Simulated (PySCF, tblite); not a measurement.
# C5H3Br2F3O2, a complex of two parts: infrared bands, NMR shifts, interaction energy and electronic excitations, part 3 of 3

tblite 0.8.0 and PySCF 2.14.0. Atoms count from 0, parts from 1. The steps go on from the part before.

## (7) Ultraviolet spectrum: PBE0/def2-SVP+6-31+G*

Job settings and geometry (Å):

```
{"job": {"kind": "uv", "xc": "PBE0", "basis": {"default": "6-31+G*", "Br": "def2-SVP"}, "nstates": 3, "ntriplets": 4, "tda": false}, "charge": 0, "multiplicity": 1, "parts": [{"atoms": "0-8", "charge": 0, "multiplicity": 1}, {"atoms": "9-14", "charge": 0, "multiplicity": 1}]}
C     -1.049746    -0.643419     0.488398
O      0.148701    -0.767628    -0.274790
C      0.849926     0.365675    -0.449125
Br     0.099613     1.744230    -1.630302
C      1.912771     0.814640     0.158136
O      2.918753     1.245863     0.543136
H     -1.481140    -1.641140     0.522129
H     -1.742490     0.047470    -0.000601
H     -0.832484    -0.295784     1.501437
F      0.689032    -3.676687     0.029231
C      1.243186    -3.244227    -1.088886
F      0.544004    -3.599960    -2.147814
C      2.374011    -2.548276    -1.154710
F      3.047288    -2.207364    -0.058969
Br     3.109999    -1.936981    -2.761349
```

With the program's defaults for keys left out, this is: TDDFT PBE0/6-31+G* Br:def2-SVP, vertical, gas phase, core orbitals frozen in the response.

Output:

```text
coarse grid: 74240 points
cycle   1  E = -5788.4384087567  dE =  3.179e-03  |g| = 9.787e-01  |ddm| = 6.632e+00
cycle   2  E = -5787.8897261019  dE =  5.487e-01  |g| = 1.967e+00  |ddm| = 3.260e+00
cycle   3  E = -5788.6000584217  dE = -7.103e-01  |g| = 3.146e-01  |ddm| = 2.475e+00
cycle   4  E = -5788.6181057491  dE = -1.805e-02  |g| = 1.212e-01  |ddm| = 7.089e-01
cycle   5  E = -5788.6209225880  dE = -2.817e-03  |g| = 2.220e-02  |ddm| = 2.016e-01
cycle   6  E = -5788.6209952446  dE = -7.266e-05  |g| = 1.149e-02  |ddm| = 7.943e-02
cycle   7  E = -5788.6210237743  dE = -2.853e-05  |g| = 2.301e-03  |ddm| = 2.158e-02
cycle   8  E = -5788.6210246243  dE = -8.500e-07  |g| = 6.893e-04  |ddm| = 5.865e-03
final grid: 155536 points
cycle   9  E = -5788.6210515225  dE =  1.409e-07  |g| = 1.186e-03  |ddm| = 7.623e-03
cycle  10  E = -5788.6210507846  dE =  7.379e-07  |g| = 2.233e-03  |ddm| = 5.781e-03
cycle  11  E = -5788.6210517901  dE = -1.005e-06  |g| = 2.965e-04  |ddm| = 3.639e-03
cycle  12  E = -5788.6210518081  dE = -1.800e-08  |g| = 3.002e-05  |ddm| = 4.650e-04
cycle  13  E = -5788.6210518082  dE = -1.892e-10  |g| = 8.935e-06  |ddm| = 6.658e-05
converged SCF energy = -5788.6210518082

Static polarisability (au): isotropic 100.782, principal 82.827 102.026 117.493

Singlet excitations
state   eV       nm        f      main configurations
  1   2.3995    516.7   0.00037   H->L 0.98
  2   3.9663    312.6   0.00007   H-1->L 0.99
  3   4.9651    249.7   0.00416   H-2->L 0.97

Triplet excitations (Tamm-Dancoff, eV): 1.9315 3.9557 4.3072 4.4693

== part 1 alone, relaxed ==
coarse grid: 40648 points
cycle   1  E = -2839.6423815120  dE = -8.811e-03  |g| = 7.288e-01  |ddm| = 4.467e+00
cycle   2  E = -2839.2129786742  dE =  4.294e-01  |g| = 1.657e+00  |ddm| = 2.280e+00
cycle   3  E = -2839.7395691056  dE = -5.266e-01  |g| = 1.834e-01  |ddm| = 1.423e+00
cycle   4  E = -2839.7448529822  dE = -5.284e-03  |g| = 1.037e-01  |ddm| = 4.262e-01
cycle   5  E = -2839.7470817378  dE = -2.229e-03  |g| = 1.236e-02  |ddm| = 1.529e-01
cycle   6  E = -2839.7471102925  dE = -2.855e-05  |g| = 6.862e-03  |ddm| = 6.119e-02
cycle   7  E = -2839.7471219158  dE = -1.162e-05  |g| = 1.042e-03  |ddm| = 1.506e-02
cycle   8  E = -2839.7471221346  dE = -2.188e-07  |g| = 3.291e-04  |ddm| = 5.263e-03
final grid: 85232 points
cycle   9  E = -2839.7471577187  dE =  1.609e-08  |g| = 5.108e-04  |ddm| = 3.938e-03
cycle  10  E = -2839.7471575681  dE =  1.506e-07  |g| = 9.456e-04  |ddm| = 2.819e-03
cycle  11  E = -2839.7471577781  dE = -2.100e-07  |g| = 1.656e-04  |ddm| = 1.354e-03
cycle  12  E = -2839.7471577835  dE = -5.388e-09  |g| = 1.630e-05  |ddm| = 2.648e-04
cycle  13  E = -2839.7471577835  dE = -5.457e-11  |g| = 3.126e-06  |ddm| = 9.892e-05
converged SCF energy = -2839.7471577835

Static polarisability (au): isotropic 58.963, principal 40.183 62.006 74.699

Singlet excitations
state   eV       nm        f      main configurations
  1   2.3574    525.9   0.00031   H->L 0.99
  2   4.9343    251.3   0.00493   H-1->L 0.98
  3   5.1548    240.5   0.00802   H-2->L 0.70, H-3->L 0.18, H->L+2 0.08

Triplet excitations (Tamm-Dancoff, eV): 1.8869 4.4361 4.5387 4.8468

== part 2 alone, relaxed ==
coarse grid: 33592 points
cycle   1  E = -2948.7912902846  dE = -1.177e-03  |g| = 6.606e-01  |ddm| = 3.274e+00
cycle   2  E = -2948.6812817753  dE =  1.100e-01  |g| = 1.042e+00  |ddm| = 1.382e+00
cycle   3  E = -2948.8710295007  dE = -1.897e-01  |g| = 6.792e-02  |ddm| = 8.258e-01
cycle   4  E = -2948.8715750460  dE = -5.455e-04  |g| = 2.838e-02  |ddm| = 8.442e-02
cycle   5  E = -2948.8717051473  dE = -1.301e-04  |g| = 1.131e-02  |ddm| = 3.417e-02
cycle   6  E = -2948.8717324339  dE = -2.729e-05  |g| = 2.674e-03  |ddm| = 1.474e-02
cycle   7  E = -2948.8717338145  dE = -1.381e-06  |g| = 1.107e-03  |ddm| = 3.275e-03
final grid: 70304 points
cycle   8  E = -2948.8717551840  dE =  3.841e-07  |g| = 1.784e-03  |ddm| = 2.869e-03
cycle   9  E = -2948.8717539562  dE =  1.228e-06  |g| = 3.013e-03  |ddm| = 4.171e-03
cycle  10  E = -2948.8717557889  dE = -1.833e-06  |g| = 1.805e-04  |ddm| = 2.693e-03
cycle  11  E = -2948.8717557958  dE = -6.958e-09  |g| = 1.973e-05  |ddm| = 2.170e-04
cycle  12  E = -2948.8717557959  dE = -5.912e-11  |g| = 2.847e-06  |ddm| = 2.153e-05
converged SCF energy = -2948.8717557959

Static polarisability (au): isotropic 42.186, principal 27.934 39.941 58.682

Singlet excitations
state   eV       nm        f      main configurations
  1   5.1991    238.5   0.00000   H->L 0.99
  2   6.4727    191.5   0.00140   H->L+2 0.96
  3   6.9650    178.0   0.00521   H-1->L 0.96

Triplet excitations (Tamm-Dancoff, eV): 4.3678 4.5781 6.0636 6.1361
```

It took 98 s on 1 thread of Arm Neoverse V1, shared host; peak memory 1.3 GiB.

Frontier orbitals and where they lie:

```csv
orbital,eV,atoms
HOMO−3,-9.04,"Br3 50 %, O1 26 %, C0 6 %"
HOMO−2,-8.82,"Br3 77 %, O1 14 %"
HOMO−1,-7.30,"C10 26 %, Br14 26 %, C12 25 %"
HOMO,-6.76,"C2 32 %, Br3 22 %, O5 18 %"
LUMO,-2.47,"C4 37 %, O5 22 %, Br3 22 %"
LUMO+1,-0.43,"Br14 49 %, C12 32 %, C10 10 %"
LUMO+2,0.14,"C0 23 %, C4 19 %, C2 14 %"
```

With each of the 3 states as a Gaussian band of 0.4 eV half-width at 1/e, the curve within the window shown has maxima at 516 nm (ε 15), 249 nm (ε 170) L/(mol cm). Beyond the last state computed it falls off for lack of states. The curve at chosen wavelengths:

```
 nm  ε (L/mol/cm)
235            96
253           163
271            63
289            11
307             3
326             2
344             1
362             0
380             0
398             1
416             2
434             4
452             7
471            11
489            13
507            15
525            15
543            14
561            12
579            10
597             8
616             6
634             4
652             3
670             2
688             2
```

Ground-state properties from the same run:

```csv
property,computed
dipole moment (D),2.15
polarisability (Å³),14.93
HOMO–LUMO gap (eV),4.29
−ε(HOMO) (eV),6.76
```

What binding changes (parts relaxed alone, same level, their own basis):

```csv
part,S1 alone (eV),f,α alone (Å³)
1,2.36,0.000,8.74
2,5.20,0.000,6.25
```

## (8) Nuclear shieldings: mPW1PW91/pcSseg-0

Settings changed since step 7:

```diff
@@ -1,2 +1,2 @@
-{"job": {"kind": "uv", "xc": "PBE0", "basis": {"default": "6-31+G*", "Br": "def2-SVP"}, "nstates": 3, "ntriplets": 4, "tda": false}, "charge": 0, "multiplicity": 1, "parts": [{"atoms": "0-8", "charge": 0, "multiplicity": 1}, {"atoms": "9-14", "charge": 0, "multiplicity": 1}]}
+{"job": {"kind": "nmr", "xc": "mPW1PW91", "basis": "pcSseg-0", "pop": false, "scf": {"conv": 0.1, "max_cycle": 79}}, "charge": 0, "multiplicity": 1, "parts": [{"atoms": "0-8", "charge": 0, "multiplicity": 1}, {"atoms": "9-14", "charge": 0, "multiplicity": 1}]}
 C     -1.049746    -0.643419     0.488398
```

With the program's defaults for keys left out, this is: GIAO mPW1PW91/pcSseg-0 NMR shielding, non-relativistic, gas phase.

Output:

```text
final grid: 155536 points
cycle   1  E = -5783.2304195600  dE = -1.269e+00  |g| = 1.047e+00  |ddm| = 4.731e+00
cycle   2  E = -5782.5538479872  dE =  6.766e-01  |g| = 2.185e+00  |ddm| = 3.090e+00
cycle   3  E = -5783.4275286368  dE = -8.737e-01  |g| = 3.751e-01  |ddm| = 1.931e+00
cycle   4  E = -5783.4548224428  dE = -2.729e-02  |g| = 1.075e-01  |ddm| = 4.361e-01
converged SCF energy = -5783.4548224428

GIAO shielding tensors (ppm)
atom      isotropic    diamagn.    paramagn.     s11        s22        s33       span
  0 C      125.201     250.187    -124.986     82.127    104.111    189.366    107.240
  1 O      280.597     400.989    -120.392    186.949    315.443    339.400    152.452
  2 C       65.044     256.082    -191.038      5.796     84.986    104.349     98.553
  3 Br    2182.920    3113.900    -930.980   1189.018   2535.179   2824.562   1635.545
  4 C      -25.009     264.544    -289.552    -74.651    -29.850     29.475    104.127
  5 O     -203.919     402.269    -606.189   -544.836   -241.196    174.273    719.109
  6 H       28.820      30.602      -1.782     23.383     27.874     35.204     11.820
  7 H       29.327      29.717      -0.390     24.751     27.830     35.401     10.650
  8 H       30.054      30.551      -0.497     26.361     27.368     36.432     10.070
  9 F      269.675     477.286    -207.611    206.927    285.863    316.235    109.308
 10 C       14.920     243.467    -228.547    -58.216     42.895     60.082    118.298
 11 F      286.865     469.256    -182.391    270.906    285.132    304.556     33.650
 12 C       43.756     257.852    -214.097      7.523     60.866     62.878     55.355
 13 F      330.589     477.188    -146.599    244.896    365.487    381.384    136.487
 14 Br    2112.799    3109.632    -996.833   1633.993   1901.974   2802.429   1168.437

== part 1 alone, relaxed ==
final grid: 85232 points
cycle   1  E = -2837.1432832657  dE = -6.415e-01  |g| = 7.646e-01  |ddm| = 3.595e+00
cycle   2  E = -2836.6212607309  dE =  5.220e-01  |g| = 1.824e+00  |ddm| = 2.383e+00
cycle   3  E = -2837.2525435699  dE = -6.313e-01  |g| = 2.227e-01  |ddm| = 1.519e+00
cycle   4  E = -2837.2618064558  dE = -9.263e-03  |g| = 9.328e-02  |ddm| = 3.471e-01
converged SCF energy = -2837.2618064558

GIAO shielding tensors (ppm)
atom      isotropic    diamagn.    paramagn.     s11        s22        s33       span
  0 C      125.600     247.727    -122.128     83.531    105.473    187.795    104.264
  1 O      275.414     397.190    -121.776    177.273    312.252    336.717    159.444
  2 C       64.624     253.719    -189.095      5.757     83.297    104.818     99.060
  3 Br    2223.221    3113.211    -889.990   1231.710   2589.911   2848.041   1616.331
  4 C      -26.464     262.618    -289.082    -73.088    -23.144     16.840     89.928
  5 O     -199.753     401.425    -601.178   -556.512   -232.173    189.427    745.939
  6 H       28.704      28.322       0.382     24.235     26.696     35.181     10.947
  7 H       29.208      28.130       1.078     24.762     28.128     34.735      9.974
  8 H       30.015      28.711       1.304     26.361     27.808     35.876      9.514

== part 2 alone, relaxed ==
final grid: 70304 points
cycle   1  E = -2946.0724258972  dE = -6.390e-01  |g| = 7.362e-01  |ddm| = 3.025e+00
cycle   2  E = -2945.9196118524  dE =  1.528e-01  |g| = 1.218e+00  |ddm| = 2.090e+00
cycle   3  E = -2946.1864554168  dE = -2.668e-01  |g| = 4.309e-02  |ddm| = 1.186e+00
cycle   4  E = -2946.1865796775  dE = -1.243e-04  |g| = 3.285e-02  |ddm| = 7.346e-02
converged SCF energy = -2946.1865796775

GIAO shielding tensors (ppm)
atom      isotropic    diamagn.    paramagn.     s11        s22        s33       span
  0 F      270.855     472.116    -201.261    210.906    277.407    324.252    113.347
  1 C       17.385     246.972    -229.587    -51.664     46.785     57.033    108.697
  2 F      288.709     473.009    -184.300    279.458    285.314    301.355     21.898
  3 C       42.747     259.577    -216.830      8.204     56.758     63.280     55.076
  4 F      324.045     470.395    -146.350    226.144    368.324    377.668    151.524
  5 Br    2084.534    3110.819   -1026.285   1571.807   1864.142   2817.653   1245.846
```

Wall time 27 s (1 thread of Arm Neoverse V1, shared host); peak memory 1.1 GiB.

A normal end doesn't make this result sound: the SCF threshold of 0.1 Eh is far too loose.

## (9) Comparing the runs

Energies in kcal/mol, with wall time:

```csv
run,counterpoise,BSSE,electrostatic,Pauli,orbital,dispersion,time
PBE0-D3(BJ)/def2-SVPD,-2.46,2.10,-3.80,5.00,-2.92,-2.84,1.9 min
PBE-D4/def2-SVPD,-2.70,1.97,-3.95,5.48,-2.95,-3.25,2 min
```

## (10) Summary of results

The summary covers parts 1 to 3.

| quantity | value |
| --- | --- |
| binding energy (GFN2-xTB) | -4.14 kcal/mol |
| strongest single infrared mode (GFN2-xTB) | 2267 cm⁻¹ |
| 13C shifts against TMS (PBE0/pcSseg-1) | 217.6, 167.0, 137.8, 118.5, 64.7 ppm |
| 1H shifts against TMS (PBE0/pcSseg-1) | 4.24, 4.09, 3.15 ppm |
| 17O shifts against H2O (PBE0/pcSseg-1) | 490.0, 52.6 ppm |
| 79Br shifts against HBr (PBE0/pcSseg-1) | 562, 435 ppm |
| 19F shifts against CFCl3 (PBE0/pcSseg-1) | -98.9, -117.7, -156.2 ppm |
| largest proton shift on binding | H8, -0.03 ppm |
| interaction energy, counterpoise (PBE0-D3(BJ)/def2-SVPD) | -2.46 kcal/mol |
| superposition error | 2.10 kcal/mol |
| binding energy (with deformation) | -2.66 kcal/mol |
| ΔG of binding, 298 K, 1 atm (xTB thermal terms) | +10.1 kcal/mol |
| lowest singlet (PBE0/def2-SVP+6-31+G*) | 2.40 eV (517 nm), f = 0.000 |
| brightest single state of those computed | state 3, 4.97 eV, f = 0.004 |
| lowest triplet | 1.93 eV |
| range of the interaction energy over the runs of this table | -2.70 to -2.46 kcal/mol |
| runs | 7, of which 0 failed and 1 ended on unsound input |

**Reading.** At its xTB geometry the search ends with the contact O1···C10 (inside the van der Waals sum, 2.83 Å); 4 starts can't prove it the lowest minimum. No mode is clearly imaginary at GFN2-xTB; the softest is at -7 cm⁻¹, numerical noise about zero. C2, C12 stand next to heavy halogen, whose spin-orbit shielding this run leaves out, so the computed shift lies too far downfield, most of all for carbon beside Br or I. At PBE0/pcSseg-1: The widest tensor belongs to Br3: span 1501 ppm, with a paramagnetic part of -935 ppm. On binding (GIAO PBE0/pcSseg-1 NMR shielding, non-relativistic, gas phase), H8 moves most among the protons, 0.03 ppm upfield. With harmonic xTB thermal terms the free energy of binding in the gas phase is about +10.1 kcal/mol; soft modes make that rough. The geometry is that of tight binding, not a minimum at this level, so the binding values are rough. A part with a negative deformation was relaxed at another level. The first singlet state (HOMO→LUMO 0.98) lies at 2.40 eV and is dark; of the 3 states computed, the strongest absorption comes from state 3 at 4.97 eV (the last computed, so partners may be missing). The lowest triplet lies 0.47 eV below the lowest singlet (triplets in Tamm-Dancoff, singlets in full TDDFT). The interaction energy runs from -2.70 (PBE-D4/def2-SVPD) to -2.46 kcal/mol (PBE0-D3(BJ)/def2-SVPD). Spin-orbit coupling is left out, which matters for shieldings and couplings at and beside the heavy atoms.
